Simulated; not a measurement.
This script for vertical energies of changing the electron count of CH5BN2O, SMILES NBN=CO with the program through its Python package holds a mistake.

`ip.py`:
```python
"""Vertical ionisation energy and electron affinity of CH5BN2O."""

import dft


def single_point(molecule, charge=0, unpaired=0):
    calc = molecule.calculation().basis(gaussian="def2-SVPD").functional("hf")
    if charge:
        calc = calc.charge(charge)
    if unpaired:
        calc = calc.spin("collinear", total=unpaired)
    report = calc.run(nproc=4, threads=1).report
    if report["published_state_doubts"]:
        print("  doubts:", report["published_state_doubts"])
    return report["free_energy_ev"]

ch5bn2o = (
    dft.Crystal.molecule()
    .atom("N", (-1.954, -1.0953, 0.4486))
    .atom("B", (-0.495, -0.9392, 0.3103))
    .atom("N", (0.1085, 0.3812, -0.1447))
    .atom("C", (1.4964, 0.5411, -0.2575))
    .atom("O", (1.9462, 1.7464, -0.6785))
    .atom("H", (-2.3111, -0.297, 1.1078))
    .atom("H", (-2.3802, -0.8032, -0.4907))
    .atom("H", (0.2245, -1.8564, 0.5518))
    .atom("H", (2.1082, -0.2691, -0.0019))
    .atom("H", (1.3397, 2.5402, -0.8422))
)

# delta-SCF style differences, no relaxation
parent = single_point(ch5bn2o, 0, 0)
cation = single_point(ch5bn2o, 1, 1)
print(f"E(N)   = {parent:.5f} eV")
print(f"E(N-1) = {cation:.5f} eV  (1 unpaired)")
print(f"vertical ionisation energy {cation - parent:.3f} eV")
anion = single_point(ch5bn2o, -1, 1)
print(f"E(N+1) = {anion:.5f} eV  (1 unpaired)")
print(f"vertical electron affinity {parent - anion:.3f} eV" + ("" if anion < parent else " (unbound in this basis)"))
print(f"fundamental gap IP - EA = {cation + anion - 2 * parent:.3f} eV")
```

```console
$ python ip.py
Traceback (most recent call last):
  File "ip.py", line 32, in <module>
    parent = single_point(ch5bn2o, 0, 0)
  File "ip.py", line 12, in single_point
    report = calc.run(nproc=4, threads=1).report
             ~~~~~~~~^^^^^^^^^^^^^^^^^^^^
TypeError: Calculation.run() got an unexpected keyword argument 'nproc'
```

What is wrong, and how is it mended?

The fault: run() has no such keyword. Mended:

```diff
--- before
+++ after
@@ -11,3 +11,3 @@
         calc = calc.spin("collinear", total=unpaired)
-    report = calc.run(nproc=4, threads=1).report
+    report = calc.run(threads=1).report
     if report["published_state_doubts"]:
```

The mended script runs so:

Output of `python ip.py`:
```text
E(N)   = -6776.39297 eV
E(N-1) = -6768.29485 eV  (1 unpaired)
vertical ionisation energy 8.098 eV
E(N+1) = -6775.49341 eV  (1 unpaired)
vertical electron affinity -0.900 eV (unbound in this basis)
fundamental gap IP - EA = 8.998 eV
```

Caveats:
- Total energies depend on the basis set; only differences at equal settings carry meaning.
- The geometry is a force-field or estimated start, not a minimum of this method, and the basis set is short of its limit. All parts are taken at fixed geometry, without zero-point energy. At an unrelaxed start these energies can be a whole eV from those at the minimum, and a small affinity can change sign.
- The expectation value of S² is noticeably off S(S+1) in at least one run, so that state is spin-contaminated.
- Hartree-Fock leaves correlation out, so bond, atomisation and ionisation energies come out well too low.
- A negative electron affinity means that the anion is unbound here; its size hangs on the basis and tends to about zero as the basis grows, and so does its part in any gap built on it.
- Finished in 31 s on 1 thread of Arm Neoverse V1, with other jobs on the host, peak memory 0.5 GiB.
